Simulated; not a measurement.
# Ytterbium, beta-Sn type under BLYP: ground state and equation of state, part 2 of 2

The plan for ytterbium in the beta-Sn type structure: relax it, solve it on a dense k-mesh, then scale the cell to 7 volumes from 88 to 112 % of the relaxed one and try a fit of the equation of state. Spin polarisation is left out. The k-meshes are 10×10×7 for the relaxation; 16×16×9 for the dense run; 11×11×6 for the volumes.

DFT, BLYP, plane waves (420 eV) with PAW, scalar-relativistic.

**4. The cell scaled to 88 % of its volume**

The input, input.yaml:

```yaml
crystal:
  lattice:
    - [-1.9853389164, 2.4086550929, 1.7650096407]
    - [2.4086550929, -1.9853389164, 1.7650096407]
    - [4.0963973563, 4.0963973563, -0.9897052882]
  atoms:
    - { symbol: Yb, position: [0.0410953, 0.9589047, 0.0] }
    - { symbol: Yb, position: [0.7089047, 0.2910953, 0.5] }
hamiltonian:
  xc: blyp
  pseudopotentials:
    kind: paw
    paw:
      Yb: "pseudopotentials/Yb.paw"
basis:
  ecutwfc: 420
  fft_grid_basis: typed
kpoints:
  mp_grid: { grid: [11, 11, 6], shift: [0, 0, 0] }
magnetization:
  spin_polarized: false
scf:
  occupations: { method: fermi_dirac, width: 0.1 }
  lower_state_search: "off"
output:
  stress: true
  write_density: true
  write_potential: true
  elf: true
  volumetric_format: npy
```

Output:

```text
Warning: RAYON_NUM_THREADS=2 ignored (pool sized by the plan → 2); use --threads N
band count auto-derived: 30 (N_el = 48.0; filled up to band 24; 29 by the electrons, moments and atoms)
Engine: dft, x86_64-unknown-linux-gnu
Pseudopotentials: kind: paw
Pseudopotential: Yb, paw, valence charge 24, recommended cutoff 420 eV (normal), <dir>
Functional definition: BLYP
  parameter beta = 0.0042
  parameter a = 0.04918
  parameter b = 0.132
  parameter c = 0.2533
  parameter d = 0.349
  exchange = b88_x(beta = beta)
  correlation = lyp_c(a = a, b = b, c = c, d = d)
Crystal: 2 atoms, lattice volume = 65.380 Å³
Basis set: ecut = 420 eV, 1285 PW (Γ), exchange–correlation on 48×48×80 points (8 copies of the dense FFT grid, shifted against one another)
Bands: 30, of which v1, the nominal top of the filled ones, is band 24 counted from 1 (23 counted from 0)
Symmetry: 4 space group operations
Space group: C2/c (ITA 15), of the structure as read, at distance tolerance 4.0e-5 Å
k-points: 204 of 726
Non-local potential: Yb, projectors of the file, l = 0: 3, l = 1: 2, l = 2: 2, l = 3: 3
PAW form: soft (Blöchl's): semilocal exchange-correlation on the pseudo side does not see the compensation charge
PAW frozen core: Yb, regenerated for the run's functional, and the local potential with it (the file was generated under x = pbe(κ = 0.804, μ = 0.2195149727645171), c = pbe(β = 0.06672455060314922))
PAW one-centre angular grid: Yb, 590 points (default); XC on 64 Gauss nodes
Initial density: superposition of atomic densities (neutral atoms: chi_scale 0, normalization atom), corrected by the library's trained network
Initial wavefunctions: pseudopotential atomic-orbital guess
Functional: x = b88, c = lyp
SCF iter   1: F=—  HF=-27636.650492 eV  |F-HF|=—  |Δ(HF+E_count)|=         —  Δρ=3.82e-3  dr2=7.34e-3  ethr=1.77e-3  ⟨swp⟩=5.5  Hψ=23984  notcnv=0
preconditioner: auto → Kerker (q_TF=auto, 2.591 Å⁻¹)  [metal: Δε(μ)=0.004 eV  Ē_g=9.223 eV  σ=0.100 eV  W_gap=0.01  n_scr=22 (ndim 8)  ℏωp=30.5 eV  f_vac=0.000  D(μ)=3.72/eV (n_scr^D=34)]
SCF iter   2: F=—  HF=-27636.642505 eV  |F-HF|=—  |Δ(HF+E_count)|=   7.99e-3  Δρ=2.57e-3  dr2=4.21e-3  ethr=1.53e-5  ⟨swp⟩=2.6  Hψ=13115  notcnv=0
SCF iter   3: F=—  HF=-27636.641869 eV  |F-HF|=—  |Δ(HF+E_count)|=   6.36e-4  Δρ=2.11e-3  dr2=3.92e-3  ethr=8.78e-6  ⟨swp⟩=2.0  Hψ=10035  notcnv=0
SCF iter   4: F=—  HF=-27636.641854 eV  |F-HF|=—  |Δ(HF+E_count)|=   1.48e-5  Δρ=1.23e-3  dr2=1.24e-3  ethr=8.17e-6  ⟨swp⟩=2.0  Hψ=9445  notcnv=0
SCF iter   5: F=—  HF=-27636.642114 eV  |F-HF|=—  |Δ(HF+E_count)|=   2.59e-4  Δρ=3.22e-4  dr2=5.43e-5  ethr=2.58e-6  ⟨swp⟩=2.1  Hψ=10795  notcnv=0
SCF iter   6: F=—  HF=-27636.641995 eV  |F-HF|=—  |Δ(HF+E_count)|=   1.19e-4  Δρ=1.93e-4  dr2=1.71e-5  ethr=1.13e-7  ⟨swp⟩=2.2  Hψ=11704  notcnv=0
SCF iter   7: F=—  HF=-27636.641979 eV  |F-HF|=—  |Δ(HF+E_count)|=   1.60e-5  Δρ=4.46e-5  dr2=6.67e-7  ethr=3.56e-8  ⟨swp⟩=2.0  Hψ=9561  notcnv=0
SCF iter   8: F=-27636.641973 eV  HF=-27636.641973 eV  |F-HF|=4.18e-8  |Δ(HF+E_count)|=   5.93e-6  Δρ=5.33e-6  dr2=1.82e-8  ethr=2.08e-10  ⟨swp⟩=10.9  Hψ=66121  notcnv=0
SCF 1 converged in 8 iterations: F = -27636.641973 eV  dr2 = 1.82e-8
SCF converged after 8 iterations
Free energy (F): -27636.641973 eV
Harris-Foulkes:  -27636.641973 eV  (|F-HF|=4.18e-8)
Internal energy: -27636.479575 eV  (E = F + TS)
E sigma→0 (E₀):  -27636.560774 eV
Entropy (-TS):   -0.162398 eV (-81.199 meV/atom)
Fermi energy:    12.317565 eV
--- Per-component energies (eV) ---
  E_band       = 73.170758
  E_kinetic    = 712.989867
  E_local      = -12155.133160  (includes V_loc(G=0)·N_el)
  E_nonlocal   = 1085.577672
  E_hartree    = 5291.797363
  E_xc         = -322.961949
  E_vxc        = -401.814629  (∫ρ·V_xc dr)
  E_paw        = -14756.878048  (= ΣΔE_a)
  E_vpaw       = 247.951052  (= ΣTr[D̂ρ^β])
  E_aug_tail   = 0.000006  (compensation charges beyond the density's cutoff)
  E_ewald      = -7491.903802
  E_core_change = 0.032475  (= ΣΔE_core)
  E_smearing   = -0.162398  (= −TS)
  E_closure    = -0.000000  (closes the sum)
  Σ components = -27636.641973   (vs F -27636.641973, Δ=0.00e0)
--- Stress (GPa, compression-positive) ---
        2.669774       0.055011       0.000127
        0.055011       2.669774       0.000127
        0.000127       0.000127       2.632747
  P = ⅓ Tr σ = 2.6574 GPa (26.574 kbar)
--- Band table (eV; the first three rows and the last of 204) ---
  k-point 0: bands = ["-39.3988", "-39.3734", "-12.0181", "-11.6220", "-11.6200", "-11.5601", "-11.5598", "-11.5583", "7.0223", "10.3578", "11.6773", "11.6972", "11.7089", "11.7549", "11.7650", "11.7662", "11.7774", "11.7785", "11.7933", "11.7934", "11.8372", "11.8377", "11.8592", "11.8634", "13.0696", "15.0740", "15.0906", "15.1262", "15.7167", "15.7340"]
  k-point 1: bands = ["-39.3971", "-39.3751", "-11.9888", "-11.6178", "-11.6160", "-11.5907", "-11.5643", "-11.5638", "7.2003", "10.0721", "11.6706", "11.6854", "11.7077", "11.7531", "11.7540", "11.7608", "11.7802", "11.7803", "11.7968", "11.7980", "11.8472", "11.8475", "11.8595", "11.8631", "13.1440", "14.8885", "15.0267", "15.0592", "15.5836", "15.6007"]
  k-point 2: bands = ["-39.3925", "-39.3797", "-11.9076", "-11.6779", "-11.6066", "-11.6050", "-11.5756", "-11.5749", "7.7098", "9.3441", "11.6622", "11.6630", "11.7263", "11.7458", "11.7465", "11.7581", "11.7610", "11.7612", "11.8240", "11.8251", "11.8550", "11.8552", "11.8603", "11.8623", "13.4130", "14.4235", "14.9775", "15.0044", "15.3071", "15.3252"]
  k-point 203: bands = ["-39.3690", "-39.3690", "-11.9988", "-11.9988", "-11.6802", "-11.6802", "-11.6726", "-11.6726", "10.7550", "10.7550", "11.7032", "11.7032", "11.7426", "11.7426", "11.7538", "11.7538", "11.7659", "11.7659", "11.7928", "11.7928", "11.8377", "11.8377", "11.8421", "11.8421", "12.9395", "12.9395", "14.1093", "14.1093", "16.3011", "16.3011"]
```

It took 7.6 s on 2 threads of Intel Xeon 6975P-C (Granite Rapids), shared host; peak memory 0.59 GiB.

The maps below are laid out on this run's own conventional cell (a, b, c = 3.580, 6.214, 5.877 Å).

Density in a lattice plane of the grid's cell (edges 6.21 and 5.88 Å, at 0.000 of the third edge), which holds Yb.

Ten even steps from '0' (0.07 e/Å³) to '9' (38.98 e/Å³):
```
410000000000000000000145
000000000000000000000001
000000000000000000000000
000000000000000000000000
000000000000000000000000
000000000000000000000000
000000110000000000000000
000001454100000000000000
000002797200000000000000
000001454100000000000000
000000110000000000000000
000000000000000000000000
000000000000000000000000
000000000000000000000000
000000000000000000000000
000000000000000000000001
410000000000000000000145
720000000000000000000279
```
Columns run along the first of these edges and rows up along the second, over one cell in 24 and 18 even steps from the bottom left corner. Atoms in the plane (fractional): Yb at (0.96, 1.00), Yb at (0.29, 0.50).

ELF in the same plane.

Ten even steps from ' ' (0.10) to '@' (0.80):
```
@@@@**::  ..--==--::......::--==--..  ::**@@@@@@
%%**--    ..======----::----==++==::    --**%%@@
--..    ..::==============++****++==..    ..----
        ............::==++********++--..        
......                ..--++********++==::......
==::..    ..------..    ..==++****++============
==..    --**%%@@%%**--    ::==++==----::----====
--..  ::**@@@@@@@@@@**::  ..--==--::......::--==
::    --##@@@@##@@@@##::    ::----::......::--==
--..  ::**@@@@@@@@@@**::  ..--==--::......::--==
==..    --**%%@@%%**--    ::==++==----::----====
==::..    ..------..    ..==++****++============
......                ..--++********++==::......
        ............::==++********++--..        
--..    ..::==============++****++==..    ..----
%%**--    ..======----::----==++==::    --**%%@@
@@@@**::  ..--==--::......::--==--..  ::**@@@@@@
@@@@##--    ::==--::......::----::    ::##@@@@##
```
Columns run along the first of these edges and rows up along the second, over one cell in 24 and 18 even steps from the bottom left corner. Atoms in the plane (fractional): Yb at (0.96, 1.00), Yb at (0.29, 0.50).

Both are smooth fields of the valence electrons: close to the nuclei they are not physical.

Outside the cores ELF peaks at 0.59 between the atoms, 2.5 Å from Yb.

**5. The cell scaled to 92 % of its volume**

input.yaml: that of step 4 with these lines changed.

```diff
@@ -2,5 +2,5 @@
   lattice:
-    - [-1.9853389164, 2.4086550929, 1.7650096407]
-    - [2.4086550929, -1.9853389164, 1.7650096407]
-    - [4.0963973563, 4.0963973563, -0.9897052882]
+    - [-2.0149752098, 2.4446104698, 1.7913569526]
+    - [2.4446104698, -2.0149752098, 1.7913569526]
+    - [4.1575466306, 4.1575466306, -1.004479187]
   atoms:
@@ -26,5 +26 @@
   stress: true
-  write_density: true
-  write_potential: true
-  elf: true
-  volumetric_format: npy
```

Output, cut to the lines that bear on the results:

```text
Warning: RAYON_NUM_THREADS=2 ignored (pool sized by the plan → 2); use --threads N
band count auto-derived: 30 (N_el = 48.0; filled up to band 24; 29 by the electrons, moments and atoms)
[...]
[... 3 set-up lines as earlier in the session ...]
[...]
Crystal: 2 atoms, lattice volume = 68.351 Å³
Basis set: ecut = 420 eV, 1315 PW (Γ), exchange–correlation on 50×50×80 points (8 copies of the dense FFT grid, shifted against one another)
Bands: 30, of which v1, the nominal top of the filled ones, is band 24 counted from 1 (23 counted from 0)
[... 1 set-up line as earlier in the session ...]
Space group: C2/c (ITA 15), of the structure as read, at distance tolerance 4.1e-5 Å
k-points: 204 of 726
[...]
SCF iter   1: F=—  HF=-27636.690314 eV  |F-HF|=—  |Δ(HF+E_count)|=         —  Δρ=3.72e-3  dr2=7.07e-3  ethr=1.77e-3  ⟨swp⟩=5.5  Hψ=24129  notcnv=0
[...]
SCF iter   8: F=-27636.681123 eV  HF=-27636.681123 eV  |F-HF|=5.25e-8  |Δ(HF+E_count)|=   6.51e-8  Δρ=6.36e-6  dr2=1.42e-8  ethr=1.39e-10  ⟨swp⟩=6.0  Hψ=30038  notcnv=0
[...]
SCF converged after 8 iterations
Free energy (F): -27636.681123 eV
[...]
E sigma→0 (E₀):  -27636.598877 eV
Entropy (-TS):   -0.164493 eV (-82.247 meV/atom)
Fermi energy:    11.741500 eV
[...]
--- Stress (GPa, compression-positive) ---
        1.602916       0.032794       0.004985
        0.032794       1.602916       0.004985
        0.004986       0.004986       1.589444
  P = ⅓ Tr σ = 1.5984 GPa (15.984 kbar)
```

It took 6.6 s on 2 threads of Intel Xeon 6975P-C (Granite Rapids), shared host; peak memory 0.61 GiB.

**6. The cell scaled to 96 % of its volume**

input.yaml: that of step 5 with these lines changed.

```diff
@@ -2,5 +2,5 @@
   lattice:
-    - [-2.0149752098, 2.4446104698, 1.7913569526]
-    - [2.4446104698, -2.0149752098, 1.7913569526]
-    - [4.1575466306, 4.1575466306, -1.004479187]
+    - [-2.0437644595, 2.4795381954, 1.8169512241]
+    - [2.4795381954, -2.0437644595, 1.8169512241]
+    - [4.2169481793, 4.2169481793, -1.0188308287]
   atoms:
```

Output, cut to the lines that bear on the results:

```text
Warning: RAYON_NUM_THREADS=2 ignored (pool sized by the plan → 2); use --threads N
band count auto-derived: 30 (N_el = 48.0; filled up to band 24; 29 by the electrons, moments and atoms)
[...]
[... 3 set-up lines as earlier in the session ...]
[...]
Crystal: 2 atoms, lattice volume = 71.323 Å³
Basis set: ecut = 420 eV, 1389 PW (Γ), exchange–correlation on 50×50×90 points (8 copies of the dense FFT grid, shifted against one another)
Bands: 30, of which v1, the nominal top of the filled ones, is band 24 counted from 1 (23 counted from 0)
[... 2 set-up lines as earlier in the session ...]
k-points: 204 of 726
[...]
SCF iter   1: F=—  HF=-27636.712325 eV  |F-HF|=—  |Δ(HF+E_count)|=         —  Δρ=3.69e-3  dr2=7.32e-3  ethr=1.77e-3  ⟨swp⟩=5.4  Hψ=23188  notcnv=0
[...]
SCF iter   8: F=-27636.702478 eV  HF=-27636.702478 eV  |F-HF|=9.73e-9  |Δ(HF+E_count)|=   1.28e-7  Δρ=7.87e-6  dr2=3.69e-8  ethr=2.08e-10  ⟨swp⟩=5.0  Hψ=31913  notcnv=0
[...]
SCF converged after 8 iterations
Free energy (F): -27636.702478 eV
[...]
E sigma→0 (E₀):  -27636.619462 eV
Entropy (-TS):   -0.166032 eV (-83.016 meV/atom)
Fermi energy:    11.211484 eV
[...]
--- Stress (GPa, compression-positive) ---
        0.730568       0.015215       0.008777
        0.015215       0.730568       0.008777
        0.008777       0.008777       0.735807
  P = ⅓ Tr σ = 0.7323 GPa (7.323 kbar)
```

Wall time 7 s (2 threads of Intel Xeon 6975P-C (Granite Rapids), shared host); peak memory 0.62 GiB.

**7. The cell scaled to 100 % of its volume**

input.yaml: that of step 6 with these lines changed.

```diff
@@ -2,5 +2,5 @@
   lattice:
-    - [-2.0437644595, 2.4795381954, 1.8169512241]
-    - [2.4795381954, -2.0437644595, 1.8169512241]
-    - [4.2169481793, 4.2169481793, -1.0188308287]
+    - [-2.0717647124, 2.5135086934, 1.8418440602]
+    - [2.5135086934, -2.0717647124, 1.8418440602]
+    - [4.2747217719, 4.2747217719, -1.0327891499]
   atoms:
```

Output, cut to the lines that bear on the results:

```text
Warning: RAYON_NUM_THREADS=2 ignored (pool sized by the plan → 2); use --threads N
band count auto-derived: 30 (N_el = 48.0; filled up to band 24; 29 by the electrons, moments and atoms)
[...]
[... 3 set-up lines as earlier in the session ...]
[...]
Crystal: 2 atoms, lattice volume = 74.295 Å³
Basis set: ecut = 420 eV, 1449 PW (Γ), exchange–correlation on 54×54×90 points (8 copies of the dense FFT grid, shifted against one another)
Bands: 30, of which v1, the nominal top of the filled ones, is band 24 counted from 1 (23 counted from 0)
[... 2 set-up lines as earlier in the session ...]
k-points: 204 of 726
[...]
SCF iter   1: F=—  HF=-27636.720182 eV  |F-HF|=—  |Δ(HF+E_count)|=         —  Δρ=3.67e-3  dr2=7.72e-3  ethr=1.77e-3  ⟨swp⟩=6.0  Hψ=22827  notcnv=0
[...]
SCF iter   9: F=-27636.709251 eV  HF=-27636.709251 eV  |F-HF|=4.53e-8  |Δ(HF+E_count)|=   9.87e-9  Δρ=3.02e-6  dr2=6.12e-9  ethr=2.56e-11  ⟨swp⟩=5.0  Hψ=25983  notcnv=0
[...]
SCF converged after 9 iterations
Free energy (F): -27636.709251 eV
[...]
E sigma→0 (E₀):  -27636.625650 eV
Entropy (-TS):   -0.167200 eV (-83.600 meV/atom)
Fermi energy:    10.721924 eV
[...]
--- Stress (GPa, compression-positive) ---
        0.014974       0.003518       0.011116
        0.003518       0.014974       0.011116
        0.011116       0.011116       0.032636
  P = ⅓ Tr σ = 0.0209 GPa (0.209 kbar)
```

Run time: 8.7 s. Hardware: 2 threads of Intel Xeon 6975P-C (Granite Rapids), shared host; peak memory 0.62 GiB.

**8. The cell scaled to 104 % of its volume**

input.yaml: that of step 7 with these lines changed.

```diff
@@ -2,5 +2,5 @@
   lattice:
-    - [-2.0717647124, 2.5135086934, 1.8418440602]
-    - [2.5135086934, -2.0717647124, 1.8418440602]
-    - [4.2747217719, 4.2747217719, -1.0327891499]
+    - [-2.0990279008, 2.5465849693, 1.8660816299]
+    - [2.5465849693, -2.0990279008, 1.8660816299]
+    - [4.3309745619, 4.3309745619, -1.0463800394]
   atoms:
```

Output, cut to the lines that bear on the results:

```text
Warning: RAYON_NUM_THREADS=2 ignored (pool sized by the plan → 2); use --threads N
band count auto-derived: 30 (N_el = 48.0; filled up to band 24; 29 by the electrons, moments and atoms)
[...]
[... 3 set-up lines as earlier in the session ...]
[...]
Crystal: 2 atoms, lattice volume = 77.267 Å³
Basis set: ecut = 420 eV, 1521 PW (Γ), exchange–correlation on 54×54×90 points (8 copies of the dense FFT grid, shifted against one another)
Bands: 30, of which v1, the nominal top of the filled ones, is band 24 counted from 1 (23 counted from 0)
[... 1 set-up line as earlier in the session ...]
Space group: C2/c (ITA 15), of the structure as read, at distance tolerance 4.3e-5 Å
k-points: 204 of 726
[...]
SCF iter   1: F=—  HF=-27636.716502 eV  |F-HF|=—  |Δ(HF+E_count)|=         —  Δρ=3.69e-3  dr2=8.27e-3  ethr=1.77e-3  ⟨swp⟩=5.7  Hψ=23356  notcnv=0
[...]
SCF iter   8: F=-27636.704076 eV  HF=-27636.704077 eV  |F-HF|=1.70e-8  |Δ(HF+E_count)|=   9.57e-8  Δρ=5.57e-6  dr2=2.26e-8  ethr=2.08e-10  ⟨swp⟩=5.7  Hψ=28782  notcnv=0
[...]
SCF converged after 8 iterations
Free energy (F): -27636.704076 eV
[...]
E sigma→0 (E₀):  -27636.620128 eV
Entropy (-TS):   -0.167897 eV (-83.949 meV/atom)
Fermi energy:    10.267882 eV
[...]
--- Stress (GPa, compression-positive) ---
       -0.569843      -0.002377       0.012053
       -0.002377      -0.569843       0.012053
        0.012053       0.012053      -0.545809
  P = ⅓ Tr σ = -0.5618 GPa (-5.618 kbar)
```

Run time: 7.3 s. Hardware: 2 threads of Intel Xeon 6975P-C (Granite Rapids), shared host; peak memory 0.64 GiB.

**9. The cell scaled to 108 % of its volume**

input.yaml: that of step 8 with these lines changed.

```diff
@@ -2,5 +2,5 @@
   lattice:
-    - [-2.0990279008, 2.5465849693, 1.8660816299]
-    - [2.5465849693, -2.0990279008, 1.8660816299]
-    - [4.3309745619, 4.3309745619, -1.0463800394]
+    - [-2.1256006952, 2.5788236445, 1.8897054243]
+    - [2.5788236445, -2.1256006952, 1.8897054243]
+    - [4.3858028452, 4.3858028452, -1.0596267626]
   atoms:
```

Output, cut to the lines that bear on the results:

```text
Warning: RAYON_NUM_THREADS=2 ignored (pool sized by the plan → 2); use --threads N
band count auto-derived: 30 (N_el = 48.0; filled up to band 24; 29 by the electrons, moments and atoms)
[...]
[... 3 set-up lines as earlier in the session ...]
[...]
Crystal: 2 atoms, lattice volume = 80.239 Å³
Basis set: ecut = 420 eV, 1557 PW (Γ), exchange–correlation on 54×54×90 points (8 copies of the dense FFT grid, shifted against one another)
Bands: 30, of which v1, the nominal top of the filled ones, is band 24 counted from 1 (23 counted from 0)
[... 2 set-up lines as earlier in the session ...]
k-points: 204 of 726
[...]
SCF iter   1: F=—  HF=-27636.700365 eV  |F-HF|=—  |Δ(HF+E_count)|=         —  Δρ=3.76e-3  dr2=8.94e-3  ethr=1.77e-3  ⟨swp⟩=5.9  Hψ=24830  notcnv=0
[...]
SCF iter   9: F=-27636.689084 eV  HF=-27636.689084 eV  |F-HF|=9.33e-9  |Δ(HF+E_count)|=   1.35e-8  Δρ=3.43e-6  dr2=8.33e-9  ethr=2.08e-10  ⟨swp⟩=4.0  Hψ=30019  notcnv=0
[...]
SCF converged after 9 iterations
Free energy (F): -27636.689084 eV
[...]
E sigma→0 (E₀):  -27636.605004 eV
Entropy (-TS):   -0.168160 eV (-84.080 meV/atom)
Fermi energy:    9.845402 eV
[...]
--- Stress (GPa, compression-positive) ---
       -1.047932      -0.003609       0.011848
       -0.003609      -1.047932       0.011848
        0.011848       0.011848      -1.022455
  P = ⅓ Tr σ = -1.0394 GPa (-10.394 kbar)
```

It took 8.8 s on 2 threads of Intel Xeon 6975P-C (Granite Rapids), shared host; peak memory 0.65 GiB.

**10. The cell scaled to 112 % of its volume**

input.yaml: that of step 9 with these lines changed.

```diff
@@ -2,5 +2,5 @@
   lattice:
-    - [-2.1256006952, 2.5788236445, 1.8897054243]
-    - [2.5788236445, -2.1256006952, 1.8897054243]
-    - [4.3858028452, 4.3858028452, -1.0596267626]
+    - [-2.1515252099, 2.6102758131, 1.9127528838]
+    - [2.6102758131, -2.1515252099, 1.9127528838]
+    - [4.4392935175, 4.4392935175, -1.0725503139]
   atoms:
```

Output, cut to the lines that bear on the results:

```text
Warning: RAYON_NUM_THREADS=2 ignored (pool sized by the plan → 2); use --threads N
band count auto-derived: 30 (N_el = 48.0; filled up to band 24; 29 by the electrons, moments and atoms)
[...]
[... 3 set-up lines as earlier in the session ...]
[...]
Crystal: 2 atoms, lattice volume = 83.210 Å³
Basis set: ecut = 420 eV, 1661 PW (Γ), exchange–correlation on 54×54×90 points (8 copies of the dense FFT grid, shifted against one another)
Bands: 30, of which v1, the nominal top of the filled ones, is band 24 counted from 1 (23 counted from 0)
[... 1 set-up line as earlier in the session ...]
Space group: C2/c (ITA 15), of the structure as read, at distance tolerance 4.4e-5 Å
k-points: 204 of 726
[...]
SCF iter   1: F=—  HF=-27636.677952 eV  |F-HF|=—  |Δ(HF+E_count)|=         —  Δρ=3.90e-3  dr2=9.79e-3  ethr=1.77e-3  ⟨swp⟩=5.7  Hψ=25135  notcnv=0
[...]
SCF iter  10: F=-27636.666060 eV  HF=-27636.666060 eV  |F-HF|=1.07e-9  |Δ(HF+E_count)|=   3.90e-9  Δρ=9.82e-7  dr2=1.14e-9  ethr=2.45e-11  ⟨swp⟩=5.2  Hψ=25611  notcnv=0
[...]
SCF converged after 10 iterations
Free energy (F): -27636.666060 eV
[...]
E sigma→0 (E₀):  -27636.582077 eV
Entropy (-TS):   -0.167966 eV (-83.983 meV/atom)
Fermi energy:    9.451039 eV
[...]
--- Stress (GPa, compression-positive) ---
       -1.438776      -0.001842       0.010902
       -0.001842      -1.438776       0.010902
        0.010902       0.010902      -1.415093
  P = ⅓ Tr σ = -1.4309 GPa (-14.309 kbar)
```

It took 10 s on 2 threads of Intel Xeon 6975P-C (Granite Rapids), shared host; peak memory 0.66 GiB.

**11. The equation of state**

All volumes keep the relaxed shape and fractional coordinates.

```csv
V (Å³/atom),E − E₀ (meV/atom),P from the stress (GPa),P from the fit (GPa)
32.690,32.4,2.66,2.60
34.176,13.4,1.60,1.55
35.662,3.1,0.73,0.69
37.148,0.0,0.02,0.00
38.633,2.8,-0.56,-0.57
40.119,10.3,-1.04,-1.04
41.605,21.8,-1.43,-1.42
```

A third-order Birch-Murnaghan fit gives V₀ = 37.141 Å³/atom, B₀ = 15.7 GPa and B₀′ = 4.0; it misses no point by more than 0.01 meV/atom.

**12. Summary of results**

The summary covers parts 1 to 2.

```
                      quantity                                              value
space group (spins left aside)                                      C2/c (No. 15)
             conventional cell  a = 3.736 Å, b = 6.485 Å, c = 6.133 Å, β = 90.07°
                        volume                                     37.148 Å³/atom
             shortest distance                                            3.736 Å
               gap on the mesh                       none (levels filled in part)
               relative to fcc                                       +13 meV/atom
                   V₀, B₀, B₀′                      37.141 Å³/atom, 15.7 GPa, 4.0
```

**Reading.** The relaxation shrank the cell by 14.3 % in volume. The cell has left its prototype: it ends as hcp. What follows belongs to that structure, not to the type named at the start. The mesh has less symmetry than the lattice, which may have let the distortion in. It lies 13 meV/atom above the element's reference form at the same level (fcc, from a run of its own). No gap shows: it is a metal or semimetal at this level. The fitted modulus is 15.7 GPa, a soft solid; letting shape and positions relax at each volume could only lower it.
